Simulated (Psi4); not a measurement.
# B2PLYP/def2-SVPD (core potential, density fitting for correlation) run of CH5Bi (BiH2Me), part 2 of 2

Psi4 1.11. The steps go on from the part before.

### 3 The distorted shape, same level

The input, ch5bi.xyz:

```xyz
7
CH5Bi
Bi     0.475486     0.822410     1.394247
H      1.935846     0.806170     0.381917
H     -0.210194     2.061070     0.319947
C     -0.462194    -0.852450     0.172467
H      0.079296    -1.772580     0.345377
H     -0.403630    -0.527990    -1.191140
H     -1.495704    -0.985850     0.465127
```

The input, calc.py:

```python
import psi4

psi4.set_memory(1600000000)
psi4.set_num_threads(1)
psi4.set_output_file('output.dat', False)

with open('ch5bi.xyz') as f:
    atoms = ''.join(f.readlines()[2:])
geom = psi4.geometry('0 1\n' + atoms + 'symmetry c1')

options = {'basis': 'def2-SVPD', 'puream': True, 'e_convergence': 1e-09, 'd_convergence': 1e-08, 'scf_type': 'pk', 'dft_radial_points': 99, 'dft_spherical_points': 590, 'num_frozen_docc': 5}
psi4.set_options(options)

result = psi4.energy('b2plyp', molecule=geom)
print('E =', round(result, 9))
for k, v in sorted(psi4.core.scalar_variables().items()):
    print(f'{k:45s} {v:18.10f}')
```

On the command line:

```console
$ python calc.py
```

output.dat:

```text
Psi4 1.11 release

   => Loading Basis Set <=

    Name: DEF2-SVPD
    Role: ORBITAL
    Keyword: BASIS

    !!!  WARNING: ECP capability is in beta. Please check occupations closely.  !!!

         ---------------------------------------------------------
                                   SCF
                              RKS Reference
                        1 Threads,   1525 MiB Core
         ---------------------------------------------------------

  ==> Geometry <==

    Molecular point group: c1
    Full point group: C1

    Geometry (in Angstrom), charge = 0, multiplicity = 1:

       Center              X                  Y                   Z               Mass
    ------------   -----------------  -----------------  -----------------  -----------------
         BI           0.060805888716     0.109127771600     0.094520168507   208.980399100000
         H            1.521165888716     0.092887771600    -0.917809831493     1.007825032230
         H           -0.624874111284     1.347787771600    -0.979779831493     1.007825032230
         C           -0.876874111284    -1.565732228400    -1.127259831493    12.000000000000
         H           -0.335384111284    -2.485862228400    -0.954349831493     1.007825032230
         H           -0.818310111284    -1.241272228400    -2.490866831493     1.007825032230
         H           -1.910384111284    -1.699132228400    -0.834599831493     1.007825032230

  Running in c1 symmetry.

  Rotational constants: A =      1.65651  B =      0.20324  C =      0.20129 [cm^-1]
  Rotational constants: A =  49660.94183  B =   6093.09289  C =   6034.60811 [MHz]
  Nuclear repulsion =   70.673020153709587

  Charge       = 0
  Multiplicity = 1
  Electrons    = 34
  Nalpha       = 17
  Nbeta        = 17

  ==> Algorithm <==

  SCF Algorithm Type is PK.
  DIIS enabled.
  MOM disabled.
  Fractional occupation disabled.
  Guess Type is SAD.
  Energy threshold   = 1.00e-09
  Density threshold  = 1.00e-08
  Integral threshold = 1.00e-12

  ==> Primary Basis <==

  Basis Set: DEF2-SVPD
    Blend: DEF2-SVPD
    Number of shells: 40
    Number of basis functions: 92
    Number of Cartesian functions: 97
    Spherical Harmonics?: true
    Max angular momentum: 2

  Core potential: DEF2-SVPD
    Number of shells: 4
    Number of ECP primitives: 18
    Number of ECP core electrons: 60
    Max angular momentum: 3

  ==> DFT Potential <==

   => LibXC <=

    Version 7.1.2

   => Composite Functional: B2PLYP <=

    B2PLYP Double Hybrid Exchange-Correlation Functional

    Deriv               =              1
    GGA                 =           TRUE
    Meta                =          FALSE

    Exchange Hybrid     =           TRUE
    MP2 Hybrid          =           TRUE

   => Exchange Functionals <=

    0.4700     XC_GGA_X_B88

   => Exact (HF) Exchange <=

    0.5300               HF

   => Correlation Functionals <=

    0.7300     XC_GGA_C_LYP

   => MP2 Correlation <=

    0.2700       MP2

   => LibXC Density Thresholds  <==

    XC_GGA_C_LYP:  1.00E-14
    XC_GGA_X_B88:  1.00E-15

   => Molecular Quadrature <=

    Radial Scheme          =       TREUTLER
    Pruning Scheme         =           NONE
    Nuclear Scheme         =       TREUTLER

    Blocking Scheme        =         OCTREE
    BS radius alpha        =              1
    Pruning alpha          =              1
    Radial Points          =             99
    Spherical Points       =            590
    Total Points           =         389903
    Total Blocks           =           2804
    Max Points             =            256
    Max Functions          =             92
    Weights Tolerance      =       1.00E-15

  ==> Integral Setup <==

  Using in-core PK algorithm.
   Calculation information:
      Number of atoms:                   7
      Number of AO shells:              40
      Number of primitives:             69
      Number of atomic orbitals:        97
      Number of basis functions:        92

      Integral cutoff                 1.00e-12
      Number of threads:                 1

  Performing in-core PK
  Using 18305562 doubles for integral storage.
  We computed 335355 shell quartets total.
  Whereas there are 336610 unique shell quartets.

  ==> DiskJK: Disk-Based J/K Matrices <==

    J tasked:                  Yes
    K tasked:                  Yes
    wK tasked:                  No
    Memory [MiB]:              546
    Schwarz Cutoff:          1E-12

  Cached 50.0% of DFT collocation blocks in 0.478 [GiB].

  Minimum eigenvalue in the overlap matrix is 7.0133969415E-04.
  Reciprocal condition number of the overlap matrix is 9.3369399861E-05.
    Using symmetric orthogonalization.

  ==> Pre-Iterations <==

  SCF Guess: Superposition of Atomic Densities via on-the-fly atomic UHF (no occupation information).

   -------------------------
    Irrep   Nso     Nmo
   -------------------------
     A         92      92
   -------------------------
    Total      92      92
   -------------------------

  ==> Iterations <==

                        Total Energy        Delta E     RMS |[F,P]|

   @RKS iter SAD:  -253.24565212459711   -2.53246e+02   0.00000e+00
   @RKS iter   1:  -254.87173517986795   -1.62608e+00   7.46355e-03 ADIIS/DIIS
   @RKS iter   2:  -254.96844397515039   -9.67088e-02   6.37747e-03 ADIIS/DIIS
   @RKS iter   3:  -255.16000619215541   -1.91562e-01   9.51154e-04 ADIIS/DIIS
   @RKS iter   4:  -255.16457589860832   -4.56971e-03   2.63103e-04 ADIIS/DIIS
   @RKS iter   5:  -255.16490431581781   -3.28417e-04   3.52210e-05 DIIS
   @RKS iter   6:  -255.16491415441973   -9.83860e-06   1.03547e-05 DIIS
   @RKS iter   7:  -255.16491498369348   -8.29274e-07   1.62704e-06 DIIS
   @RKS iter   8:  -255.16491500820143   -2.45080e-08   3.00480e-07 DIIS
   @RKS iter   9:  -255.16491500950539   -1.30396e-09   6.40443e-08 DIIS
   @RKS iter  10:  -255.16491500955098   -4.55884e-11   1.10644e-08 DIIS
   @RKS iter  11:  -255.16491500955237   -1.39266e-12   2.41403e-09 DIIS
  Energy and wave function converged.

  ==> Post-Iterations <==

   Electrons on quadrature grid:
      Ntotal   =   34.0000014550 ; deviation = 1.455e-06

    Orbital Energies [Eh]
    ---------------------

    Doubly Occupied:

       1A    -10.648633     2A     -6.262794     3A     -3.931716
       4A     -3.931640     5A     -3.926751     6A     -1.165131
       7A     -1.164261     8A     -1.158223     9A     -1.158141
      10A     -1.154340    11A     -0.773644    12A     -0.652847
      13A     -0.476196    14A     -0.418351    15A     -0.360701
      16A     -0.347025    17A     -0.292643

    Virtual:

      18A      0.013809    19A      0.029551    20A      0.037160
      21A      0.090511    22A      0.102245    23A      0.129132
      24A      0.129873    25A      0.139133    26A      0.153785
      27A      0.172900    28A      0.176817    29A      0.186867
      30A      0.197260    31A      0.214838    32A      0.217893
      33A      0.224559    34A      0.228760    35A      0.291888
      36A      0.312823    37A      0.326143    38A      0.336492
      39A      0.353221    40A      0.358598    41A      0.362952
      42A      0.392376    43A      0.399871    44A      0.413974
      45A      0.424960    46A      0.458896    47A      0.465231
      48A      0.478520    49A      0.485636    50A      0.511461
      51A      0.567655    52A      0.592277    53A      0.596019
      54A      0.627216    55A      0.672379    56A      0.710582
      57A      0.736842    58A      0.759907    59A      0.768327
      60A      0.894925    61A      0.932694    62A      0.951035
      63A      0.994455    64A      1.049661    65A      1.085420
      66A      1.092388    67A      1.121466    68A      1.166459
      69A      1.659951    70A      1.663614    71A      1.717578
      72A      1.724341    73A      1.768696    74A      1.802280
      75A      1.812701    76A      1.842420    77A      1.925086
      78A      1.956264    79A      1.997314    80A      2.025437
      81A      2.061430    82A      2.131067    83A      2.296236
      84A      2.452421    85A      2.607412    86A      2.646868
      87A      3.064258    88A      3.219527    89A     21.810084
      90A     21.838656    91A     21.953279    92A     54.699966

    Final Occupation by Irrep:
              A
    DOCC [    17 ]
    NA   [    17 ]
    NB   [    17 ]

  @RKS Final Energy:  -255.16491500955237

   => Energetics <=

    Nuclear Repulsion Energy =             70.6730201537095866
    One-Electron Energy =                -567.7367606463924403
    Two-Electron Energy =                 253.6013582519310887
    DFT Exchange-Correlation Energy =     -11.7025327688005749
    Empirical Dispersion Energy =           0.0000000000000000
    VV10 Nonlocal Energy =                  0.0000000000000000
    Total Energy =                       -255.1649150095523737

Computation Completed

Properties will be evaluated at   0.000000,   0.000000,   0.000000 [a0]

Properties computed using the SCF density matrix

 Multipole Moments:

 ------------------------------------------------------------------------------------
     Multipole            Electronic (a.u.)      Nuclear  (a.u.)        Total (a.u.)
 ------------------------------------------------------------------------------------

 L = 1.  Multiply by 2.5417464519 to convert [e a0] to [Debye]
 Dipole X            :         11.2921226          -11.3959854           -0.1038629
 Dipole Y            :         20.3674424          -20.5414095           -0.1739670
 Dipole Z            :         20.7242529          -20.3466836            0.3775693
 Magnitude           :                                                    0.4284981

 ------------------------------------------------------------------------------------

	total time  =         31 seconds =       0.52 minutes

   => Loading Basis Set <=

    Name: (DEF2-SVPD AUX)
    Role: RIFIT
    Keyword: DF_BASIS_MP2

	 --------------------------------------------------------
	                          DF-MP2
	      2nd-Order Density-Fitted Moller-Plesset Theory
	              RMP2 Wavefunction,   1 Threads

	 --------------------------------------------------------

   => Auxiliary Basis Set <=

  Basis Set: (DEF2-SVPD AUX)
    Blend: DEF2-SVPD-RI
    Number of shells: 100
    Number of basis functions: 316
    Number of Cartesian functions: 375
    Spherical Harmonics?: true
    Max angular momentum: 4

	 --------------------------------------------------------
	                 NBF =    92, NAUX =   316
	 --------------------------------------------------------
	   CLASS    FOCC     OCC    AOCC    AVIR     VIR    FVIR
	   PAIRS       5      17      12      75      75       0
	 --------------------------------------------------------

	-----------------------------------------------------------
	 ==================> DF-MP2 Energies <====================
	-----------------------------------------------------------
	 Reference Energy          =    -255.1649150095523737 [Eh]
	 Singles Energy            =      -0.0000000000000000 [Eh]
	 Same-Spin Energy          =      -0.0846679602731803 [Eh]
	 Opposite-Spin Energy      =      -0.2937797391896011 [Eh]
	 Correlation Energy        =      -0.3784476994627813 [Eh]
	 Total Energy              =    -255.5433627090151560 [Eh]
	-----------------------------------------------------------
	 ================> DF-SCS-MP2 Energies <==================
	-----------------------------------------------------------
	 SCS Same-Spin Scale       =       0.3333333333333333 [-]
	 SCS Opposite-Spin Scale   =       1.2000000000000000 [-]
	 SCS Same-Spin Energy      =      -0.0282226534243934 [Eh]
	 SCS Opposite-Spin Energy  =      -0.3525356870275213 [Eh]
	 SCS Correlation Energy    =      -0.3807583404519147 [Eh]
	 SCS Total Energy          =    -255.5456733500042787 [Eh]
	-----------------------------------------------------------

    B2PLYP Energy Summary
    ---------------------
    DFT Reference Energy                  =  -255.1649150095523737
    Scaled MP2 Correlation                =    -0.1021808788549510
    @Final double-hybrid DFT total energy =  -255.2670958884073116

	total time  =          1 seconds =       0.02 minutes
```

On the terminal:

```text
E = -255.267095888
B2PLYP DOUBLE-HYBRID CORRECTION ENERGY             -0.1021808789
B2PLYP TOTAL ENERGY                              -255.2670958884
CURRENT ENERGY                                   -255.2670958884
CURRENT REFERENCE ENERGY                         -255.1649150096
DD SOLVATION ENERGY                                 0.0000000000
DFT FUNCTIONAL TOTAL ENERGY                      -255.1649150096
DFT TOTAL ENERGY                                 -255.2670958884
DFT VV10 ENERGY                                     0.0000000000
DFT XC ENERGY                                     -11.7025327688
DOUBLE-HYBRID CORRECTION ENERGY                    -0.1021808789
GRID ELECTRONS ALPHA                               17.0000007275
GRID ELECTRONS BETA                                17.0000007275
GRID ELECTRONS TOTAL                               34.0000014550
NUCLEAR REPULSION ENERGY                           70.6730201537
ONE-ELECTRON ENERGY                              -567.7367606464
PCM POLARIZATION ENERGY                             0.0000000000
PE ENERGY                                           0.0000000000
SCF ITERATION ENERGY                             -255.1649150096
SCF ITERATIONS                                     11.0000000000
SCF TOTAL ENERGY                                 -255.1649150096
TWO-ELECTRON ENERGY                               253.6013582519
XC GRID RADIAL POINTS                              99.0000000000
XC GRID SPHERICAL POINTS                          590.0000000000
XC GRID TOTAL POINTS                           389903.0000000000
```

It took 35 s on 1 thread of AMD EPYC 7R43 (Zen 3), shared host; peak memory 0.84 GiB.

### 4 Outcome

This closing draws on all 2 parts.

Level: B2PLYP/def2-SVPD (core potential, density fitting for correlation), 5 core orbitals frozen.

```
                                                         quantity          value
                                        first shape: total energy  -255.30161 Eh
                   first shape: HOMO energy (SCF part's orbitals)       -8.01 eV
                   first shape: LUMO energy (SCF part's orbitals)        0.57 eV
                 first shape: HOMO–LUMO gap (SCF part's orbitals)        8.58 eV
                                    distorted shape: total energy  -255.26710 Eh
               distorted shape: HOMO energy (SCF part's orbitals)       -7.96 eV
               distorted shape: LUMO energy (SCF part's orbitals)        0.38 eV
             distorted shape: HOMO–LUMO gap (SCF part's orbitals)        8.34 eV
energy change with the C4–H6 bond stretched from 1.079 to 1.403 Å       0.939 eV
```

With the C4–H6 bond stretched from 1.079 to 1.403 Å the energy rises by 0.94 eV (90.6 kJ/mol). The first shape isn't relaxed at this level, so the change isn't measured from a minimum.
